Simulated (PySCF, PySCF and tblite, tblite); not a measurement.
# C₈H₇Cl: a path driven as a shift of bonds, and NMR exchange

How fast is a shift of bonds in C₈H₇Cl (`Cl[C@]12C=C[C@@H]3[C@H](C=C1)[C@@H]32`), and when do the exchanging lines merge?

Programs: PySCF 2.14.0 with density-fitted response routines of our own, and tblite 0.8.0. All values are computed, except where a source is named. Atoms count from 0 throughout.

## (1) The molecule as given

16 atoms, charge 0, multiplicity 1; geometry from: force field or distance geometry start.

Bonds of the start (Å): C1–C2 1.51, C1–C7 1.51, C1–C8 1.53, C2–C3 1.36, C2–H9 1.07, C3–C4 1.49, C3–H10 1.08, C4–C5 1.54, C4–C8 1.50, C4–H11 1.08, C5–C6 1.49, C5–C8 1.51, C5–H12 1.09, C6–C7 1.36, C6–H13 1.08, C7–H14 1.07, C8–H15 1.08, Cl0–C1 1.76.

## (2) GFN2-xTB relaxation, start minimum

Job settings and geometry (Å):

```
{"job": {"xc": "GFN2-xTB", "basis": "xTB", "kind": "relax"}, "charge": 0, "multiplicity": 1}
Cl     2.337200    -0.279200     1.582400
C      1.052600    -0.068100     0.404600
C      1.026700    -1.139800    -0.661700
C     -0.272200    -1.451500    -0.915300
C     -1.241200    -0.782600    -0.000900
C     -1.245400     0.735400     0.253800
C     -0.271500     1.681900    -0.362900
C      1.023200     1.298500    -0.236700
C     -0.335000    -0.183800     1.032600
H      1.873800    -1.512100    -1.191900
H     -0.592700    -2.168400    -1.663700
H     -2.093100    -1.369200     0.323400
H     -2.095000     1.175800     0.775200
H     -0.586600     2.599500    -0.832700
H      1.874000     1.835400    -0.611700
H     -0.462500    -0.362800     2.094300
```

Launch:

```bash
$ OMP_NUM_THREADS=1 python ens_run.py task.json out
```

The driver reads the study from task.json and runs its stages one after another.

The log of the run:

```text
step      E/eV     max force
  0    -685.03982    2.102
  1    -685.13986    1.197
  2    -685.20198    0.584
  3    -685.25425    0.499
  4    -685.28403    0.376
  5    -685.31070    0.322
  6    -685.32866    0.368
  7    -685.34756    0.394
  8    -685.36870    0.365
  9    -685.38723    0.370
 10    -685.39748    0.218
 11    -685.40295    0.169
 12    -685.40749    0.150
 13    -685.41327    0.207
 14    -685.41920    0.232
 15    -685.42561    0.177
 16    -685.43115    0.170
 17    -685.43512    0.136
 18    -685.43748    0.110
 19    -685.43886    0.086
 20    -685.43960    0.062
 21    -685.43998    0.045
 22    -685.44020    0.047
 23    -685.44041    0.050
 24    -685.44064    0.040
 25    -685.44083    0.037
 26    -685.44095    0.023
 27    -685.44101    0.018
 28    -685.44104    0.014
 29    -685.44105    0.006
 30    -685.44105    0.004
 31    -685.44106    0.004
 32    -685.44106    0.004
 33    -685.44106    0.004
 34    -685.44106    0.004
 35    -685.44106    0.002
```

The energy fell by 0.401 eV, and the atoms moved 0.15 Å (root mean square).

## (3) Relaxed scan, to the middle

Job settings and geometry (Å):

```
{"job": {"xc": "GFN2-xTB", "basis": "xTB", "coordinate": [["d", [4, 5], 1], ["d", [2, 7], -1]], "kind": "drive"}, "charge": 0, "multiplicity": 1}
Cl     2.407887    -0.284166     1.632159
C      1.038906    -0.091403     0.526884
C      0.994313    -1.032790    -0.648144
C     -0.270662    -1.360046    -0.922495
C     -1.184034    -0.805634     0.074337
C     -1.184342     0.733020     0.343185
C     -0.271293     1.592972    -0.406553
C      0.993856     1.192690    -0.259235
C     -0.347298    -0.202872     1.163013
H      1.872400    -1.266240    -1.221129
H     -0.606242    -1.943275    -1.761130
H     -2.122057    -1.302871     0.271155
H     -2.122598     1.133614     0.696827
H     -0.607237     2.425883    -0.997711
H      1.871746     1.606988    -0.719151
H     -0.470943    -0.386928     2.216578
```

The log of the run:

```text
point  coordinate     E/eV
  0     -0.545     -685.40608
  1     -0.383     -685.31176
  2     -0.198     -685.19719
  3     -0.000     -685.14824
```

The highest point is number 3, 5.9 kcal/mol above the first.

## (4) Relaxed scan, from the middle, back

Job settings and geometry (Å):

```
{"job": {"xc": "GFN2-xTB", "basis": "xTB", "coordinate": [["d", [4, 5], 1], ["d", [2, 7], -1]], "kind": "drive"}, "charge": 0, "multiplicity": 1}
Cl     2.400574    -0.296953     1.718164
C      1.038588    -0.111275     0.636272
C      0.987073    -0.782355    -0.698481
C     -0.278188    -1.326784    -0.903481
C     -1.131718    -0.926333     0.117815
C     -1.133107     0.829064     0.426482
C     -0.280623     1.553804    -0.397757
C      0.985184     0.973498    -0.390904
C     -0.370361    -0.209219     1.189387
H      1.868393    -1.038230    -1.258291
H     -0.587085    -1.838115    -1.796995
H     -2.125511    -1.310040     0.264682
H     -2.127071     1.139248     0.695416
H     -0.590810     2.338551    -1.063232
H      1.864745     1.405916    -0.832155
H     -0.531617    -0.393657     2.241091
```

The log of the run:

```text
point  coordinate     E/eV
  0     -0.100     -685.16148
  1     -0.197     -685.19730
  2     -0.293     -685.25036
  3     -0.383     -685.31161
  4     -0.466     -685.36559
  5     -0.544     -685.40576
  6     -0.621     -685.43178
  7     -0.697     -685.44070
```

## (5) Relaxed scan, from the middle, on

job is that of step 4.

The log of the run:

```text
point  coordinate     E/eV
  0      0.099     -685.15995
  1      0.197     -685.19464
  2      0.293     -685.24696
  3      0.383     -685.30720
  4      0.464     -685.35904
  5      0.544     -685.39896
  6      0.621     -685.42374
  7      0.697     -685.43194
```

## (6) Nudged elastic band, leg 1

Job settings and geometry (Å):

```
{"job": {"xc": "GFN2-xTB", "basis": "xTB", "kind": "neb"}, "charge": 0, "multiplicity": 1}
Cl     2.413987    -0.284140     1.617988
C      1.039722    -0.091256     0.519419
C      0.990290    -1.030701    -0.656935
C     -0.275658    -1.358415    -0.926328
C     -1.184844    -0.806372     0.075517
C     -1.184880     0.732048     0.345709
C     -0.275470     1.592981    -0.407244
C      0.990542     1.193224    -0.265791
C     -0.343737    -0.204107     1.161129
H      1.865908    -1.262438    -1.234275
H     -0.614618    -1.939957    -1.764789
H     -2.121639    -1.304472     0.276029
H     -2.121711     1.132029     0.703834
H     -0.614697     2.425412    -0.997192
H      1.866166     1.608397    -0.729292
H     -0.462871    -0.389413     2.214969
```

The log of the run:

```text
image   E - E0 / eV
  0       0.0000
  1       0.0219
  2       0.1488
  3       0.2931
  4       0.1511
  5       0.0294
  6       0.0088
```

The highest point is number 3, 6.8 kcal/mol above the first.

## (7) Saddle search, leg 1

Job settings and geometry (Å):

```
{"job": {"xc": "GFN2-xTB", "basis": "xTB", "kind": "saddle"}, "charge": 0, "multiplicity": 1}
Cl     2.412980    -0.301042     1.707538
C      1.042007    -0.112466     0.637673
C      0.984583    -0.781740    -0.697282
C     -0.281999    -1.325570    -0.898110
C     -1.131442    -0.929738     0.126549
C     -1.131503     0.831113     0.434031
C     -0.280028     1.554141    -0.391636
C      0.985562     0.973279    -0.387517
C     -0.367576    -0.209509     1.193704
H      1.862197    -1.034426    -1.263753
H     -0.590684    -1.836559    -1.791122
H     -2.126303    -1.311422     0.274850
H     -2.125852     1.140772     0.702301
H     -0.590307     2.332701    -1.064330
H      1.864378     1.408335    -0.827331
H     -0.526013    -0.397867     2.244433
```

The log of the run:

```text
step      E/eV     max force
  0    -685.14792   0.0379
  1    -685.14852   0.0010
lowest wavenumbers (cm-1): -423.0 186.5 240.0 329.6 377.1 429.2
```

Point group Cs; 1 imaginary mode, 423i cm⁻¹, carried by C5, C4, C7, C2. Steps downhill from it reached both ends.

## (8) DFT refinement, start: B3LYP-D3(BJ)/def2-SVP

Job settings and geometry (Å):

```
{"job": {"xc": "B3LYP", "basis": "def2-SVP", "kind": "refine"}, "charge": 0, "multiplicity": 1}
Cl     2.407887    -0.284166     1.632159
C      1.038906    -0.091403     0.526884
C      0.994313    -1.032790    -0.648144
C     -0.270662    -1.360046    -0.922495
C     -1.184034    -0.805634     0.074337
C     -1.184342     0.733020     0.343185
C     -0.271293     1.592972    -0.406553
C      0.993856     1.192690    -0.259235
C     -0.347298    -0.202872     1.163013
H      1.872400    -1.266240    -1.221129
H     -0.606242    -1.943275    -1.761130
H     -2.122057    -1.302871     0.271155
H     -2.122598     1.133614     0.696827
H     -0.607237     2.425883    -0.997711
H      1.871746     1.606988    -0.719151
H     -0.470943    -0.386928     2.216578
```

The log of the run:

```text
step      E/eV     max force
  0    -20921.56986   0.6382
  1    -20921.70263   0.3526
  2    -20921.71313   0.0924
  3    -20921.71394   0.0137
```

Wall time 41 s (1 thread of AMD EPYC 9R45, shared host); peak memory 0.69 GiB.

The energy fell by 0.144 eV, and the atoms moved 0.05 Å (root mean square).

**DFT refinement, saddle of leg 1: B3LYP-D3(BJ)/def2-SVP**

Job settings and geometry (Å):

```
{"job": {"xc": "B3LYP", "basis": "def2-SVP", "kind": "refine"}, "charge": 0, "multiplicity": 1}
Cl     2.404779    -0.301917     1.719088
C      1.042484    -0.111906     0.637197
C      0.985495    -0.782055    -0.697587
C     -0.280872    -1.325724    -0.899241
C     -1.130410    -0.928180     0.125714
C     -1.130567     0.829480     0.434653
C     -0.281131     1.552849    -0.393295
C      0.985334     0.973215    -0.389076
C     -0.365205    -0.209843     1.193671
H      1.863731    -1.034366    -1.263361
H     -0.593144    -1.829249    -1.795850
H     -2.124216    -1.310933     0.275551
H     -2.124433     1.138033     0.706007
H     -0.593495     2.331887    -1.064431
H      1.863527     1.403495    -0.834886
H     -0.521876    -0.394785     2.245845
```

The log of the run:

```text
step      E/eV     max force
  0    -20920.91295   1.0493
  1    -20921.34049   0.5554
  2    -20921.49267   0.2256
  3    -20921.50160   0.3222
  4    -20921.50414   0.1452
  5    -20921.50383   0.1028
  6    -20921.50342   0.0964
  7    -20921.50187   0.0940
  8    -20921.49734   0.1634
  9    -20921.49420   0.1551
 10    -20921.49641   0.1835
 11    -20921.49797   0.0205
 12    -20921.49807   0.0146
```

It took 2.2 min on 1 thread of AMD EPYC 9R45, shared host; peak memory 0.68 GiB.


## (9) DFT refinement, end: B3LYP-D3(BJ)/def2-SVP

Job settings and geometry (Å):

```
{"job": {"xc": "B3LYP", "basis": "def2-SVP", "kind": "refine"}, "charge": 0, "multiplicity": 1}
Cl     2.328288    -0.305934     1.739229
C      1.004400    -0.110000     0.626333
C      0.974123    -0.660183    -0.766642
C     -0.299702    -1.362720    -0.920499
C     -1.078019    -1.173015     0.146280
C     -1.078310     1.052322     0.537809
C     -0.299980     1.595315    -0.399817
C      0.974044     0.882875    -0.494967
C     -0.447138    -0.194921     1.107437
H      1.858893    -1.029923    -1.261595
H     -0.538752    -1.947823    -1.790308
H     -2.075197    -1.547011     0.292051
H     -2.075782     1.353316     0.802146
H     -0.539272     2.442041    -1.017737
H      1.858678     1.399831    -0.833708
H     -0.599780    -0.381350     2.166737
```

The log of the run:

```text
step      E/eV     max force
  0    -20921.50539   0.6739
  1    -20921.64083   0.2841
  2    -20921.64940   0.0871
  3    -20921.65009   0.0236
  4    -20921.65015   0.0071
```

Run time: 52 s. Hardware: 1 thread of AMD EPYC 9R45, shared host; peak memory 0.67 GiB.

The energy fell by 0.145 eV, and the atoms moved 0.05 Å (root mean square).

## (10) Shieldings, start: PBE/pcSseg-1 in acetone

Job settings and geometry (Å):

```
{"job": {"kind": "nmr", "xc": "PBE", "basis": "pcSseg-1", "solvent": "acetone", "pop": false}, "charge": 0, "multiplicity": 1}
Cl     2.424295    -0.286235     1.645258
C      1.042584    -0.086024     0.496014
C      1.008367    -1.085168    -0.644218
C     -0.269474    -1.421305    -0.915164
C     -1.194487    -0.829663     0.067454
C     -1.194852     0.757891     0.344844
C     -0.270169     1.648159    -0.378805
C      1.007815     1.240476    -0.237931
C     -0.363947    -0.199063     1.141147
H      1.889375    -1.308535    -1.247663
H     -0.596627    -2.002718    -1.778998
H     -2.149393    -1.310407     0.291610
H     -2.149931     1.133762     0.718696
H     -0.597609     2.487994    -0.994234
H      1.888710     1.655619    -0.729772
H     -0.482259    -0.385840     2.210351
```

The log of the run:

```text
coarse grid: 14656 points
cycle   1  E = -768.4117558566  dE =  1.217e+00  |g| = 5.019e-01  |ddm| = 3.983e+00
cycle   2  E = -768.3480156309  dE =  6.374e-02  |g| = 7.196e-01  |ddm| = 1.245e+00
cycle   3  E = -768.4778156280  dE = -1.298e-01  |g| = 1.123e-01  |ddm| = 8.814e-01
cycle   4  E = -768.4800923773  dE = -2.277e-03  |g| = 6.201e-02  |ddm| = 1.814e-01
cycle   5  E = -768.4810424060  dE = -9.500e-04  |g| = 1.981e-02  |ddm| = 7.092e-02
cycle   6  E = -768.4811315210  dE = -8.911e-05  |g| = 4.585e-03  |ddm| = 2.170e-02
cycle   7  E = -768.4811358454  dE = -4.324e-06  |g| = 1.892e-03  |ddm| = 6.241e-03
final grid: 139016 points
cycle   8  E = -768.5553498322  dE = -5.351e-05  |g| = 1.184e-02  |ddm| = 6.785e-02
cycle   9  E = -768.5553004318  dE =  4.940e-05  |g| = 1.810e-02  |ddm| = 3.551e-02
cycle  10  E = -768.5553856827  dE = -8.525e-05  |g| = 2.307e-03  |ddm| = 2.503e-02
cycle  11  E = -768.5553866349  dE = -9.522e-07  |g| = 8.135e-04  |ddm| = 3.367e-03
cycle  12  E = -768.5553867861  dE = -1.511e-07  |g| = 2.187e-04  |ddm| = 8.775e-04
cycle  13  E = -768.5553867979  dE = -1.181e-08  |g| = 7.361e-05  |ddm| = 2.730e-04
cycle  14  E = -768.5553867992  dE = -1.366e-09  |g| = 2.009e-05  |ddm| = 8.527e-05
cycle  15  E = -768.5553867993  dE = -9.891e-11  |g| = 2.071e-06  |ddm| = 2.594e-05
converged SCF energy = -768.5553867993

GIAO shielding tensors (ppm)
atom      isotropic    diamagn.    paramagn.     s11        s22        s33       span
  0 Cl     698.381    1146.649    -448.268    493.768    533.825   1067.549    573.781
  1 C       84.350     245.198    -160.848     67.080     77.971    107.998     40.918
  2 C       42.274     250.557    -208.283    -39.232     35.216    130.840    170.072
  3 C       52.183     248.287    -196.104    -27.854     35.834    148.569    176.424
  4 C      126.300     250.176    -123.875     87.648    134.076    157.176     69.528
  5 C      126.295     250.180    -123.885     87.637    134.078    157.171     69.534
  6 C       52.182     248.289    -196.106    -27.850     35.832    148.565    176.415
  7 C       42.276     250.563    -208.288    -39.234     35.217    130.843    170.077
  8 C      112.953     245.561    -132.608     74.505     94.453    169.901     95.396
  9 H       25.166      30.203      -5.037     22.051     26.085     27.361      5.310
 10 H       25.717      28.928      -3.211     22.611     25.398     29.142      6.531
 11 H       27.726      29.982      -2.256     21.804     25.560     35.814     14.010
 12 H       27.726      29.982      -2.256     21.804     25.560     35.814     14.010
 13 H       25.716      28.928      -3.212     22.610     25.397     29.141      6.532
 14 H       25.166      30.204      -5.038     22.051     26.085     27.361      5.310
 15 H       27.707      30.865      -3.158     21.946     27.036     34.139     12.193
```

Run time: 13 s. Hardware: 1 thread of AMD EPYC 9R45, shared host; peak memory 0.83 GiB.

This run: HOMO -6.00 eV, LUMO -1.35 eV; dipole 3.44 D.

## (11) Shieldings, saddle of leg 1: PBE/pcSseg-1 in acetone

Job settings and geometry (Å):

```
{"job": {"kind": "nmr", "xc": "PBE", "basis": "pcSseg-1", "solvent": "acetone", "pop": false}, "charge": 0, "multiplicity": 1}
Cl     2.353439    -0.303079     1.725396
C      1.015578    -0.092740     0.528087
C      1.003127    -0.906036    -0.707548
C     -0.270020    -1.490975    -0.889460
C     -1.113814    -1.155687     0.144534
C     -1.114038     1.036908     0.529864
C     -0.270275     1.704892    -0.327697
C      1.002988     1.093173    -0.356142
C     -0.444021    -0.191261     1.087851
H      1.891442    -1.072808    -1.314064
H     -0.556189    -2.077015    -1.764581
H     -2.151835    -1.470224     0.255551
H     -2.152110     1.294605     0.741395
H     -0.556581     2.554150    -0.950568
H      1.891252     1.456956    -0.869392
H     -0.528942    -0.380859     2.166774
```

The log of the run:

```text
coarse grid: 14656 points
cycle   1  E = -768.4130641312  dE =  1.153e+00  |g| = 4.800e-01  |ddm| = 3.927e+00
cycle   2  E = -768.3616905953  dE =  5.137e-02  |g| = 6.654e-01  |ddm| = 1.103e+00
cycle   3  E = -768.4757623892  dE = -1.141e-01  |g| = 8.748e-02  |ddm| = 7.332e-01
cycle   4  E = -768.4772092475  dE = -1.447e-03  |g| = 4.537e-02  |ddm| = 1.508e-01
cycle   5  E = -768.4776427617  dE = -4.335e-04  |g| = 2.221e-02  |ddm| = 6.692e-02
cycle   6  E = -768.4777737267  dE = -1.310e-04  |g| = 3.437e-03  |ddm| = 2.440e-02
cycle   7  E = -768.4777762358  dE = -2.509e-06  |g| = 1.104e-03  |ddm| = 4.286e-03
final grid: 139016 points
cycle   8  E = -768.5513448533  dE = -4.952e-05  |g| = 1.332e-02  |ddm| = 6.593e-02
cycle   9  E = -768.5512692961  dE =  7.556e-05  |g| = 2.158e-02  |ddm| = 3.772e-02
cycle  10  E = -768.5513893110  dE = -1.200e-04  |g| = 3.183e-03  |ddm| = 2.643e-02
cycle  11  E = -768.5513913693  dE = -2.058e-06  |g| = 9.673e-04  |ddm| = 3.883e-03
cycle  12  E = -768.5513915855  dE = -2.162e-07  |g| = 3.530e-04  |ddm| = 1.243e-03
cycle  13  E = -768.5513916202  dE = -3.475e-08  |g| = 7.855e-05  |ddm| = 4.151e-04
cycle  14  E = -768.5513916218  dE = -1.553e-09  |g| = 2.407e-05  |ddm| = 1.156e-04
cycle  15  E = -768.5513916219  dE = -1.271e-10  |g| = 9.145e-06  |ddm| = 3.240e-05
converged SCF energy = -768.5513916219

GIAO shielding tensors (ppm)
atom      isotropic    diamagn.    paramagn.     s11        s22        s33       span
  0 Cl     697.767    1146.854    -449.087    436.553    579.476   1077.271    640.717
  1 C       82.651     244.654    -162.003     65.938     72.925    109.090     43.152
  2 C       88.120     251.366    -163.246     36.234     98.511    129.615     93.381
  3 C       56.741     247.806    -191.065    -12.846     36.566    146.503    159.350
  4 C       65.951     252.446    -186.495      6.824     39.302    151.727    144.903
  5 C       65.955     252.446    -186.491      6.828     39.307    151.731    144.904
  6 C       56.732     247.804    -191.072    -12.857     36.556    146.497    159.354
  7 C       88.108     251.367    -163.259     36.216     98.495    129.612     93.396
  8 C      111.781     243.949    -132.168     96.690    101.480    137.173     40.483
  9 H       26.046      30.739      -4.693     21.015     26.481     30.643      9.628
 10 H       25.586      28.937      -3.351     21.538     25.446     29.774      8.236
 11 H       25.448      30.044      -4.595     19.993     25.874     30.478     10.485
 12 H       25.448      30.044      -4.596     19.993     25.874     30.478     10.485
 13 H       25.586      28.937      -3.351     21.538     25.446     29.773      8.235
 14 H       26.046      30.739      -4.693     21.015     26.481     30.642      9.627
 15 H       28.078      30.082      -2.004     22.598     25.655     35.981     13.382
```

Run time: 13 s. Hardware: 1 thread of AMD EPYC 9R45, shared host; peak memory 0.8 GiB.

This run: HOMO -5.19 eV, LUMO -1.85 eV; dipole 3.21 D.

[end of part 1 of 2]
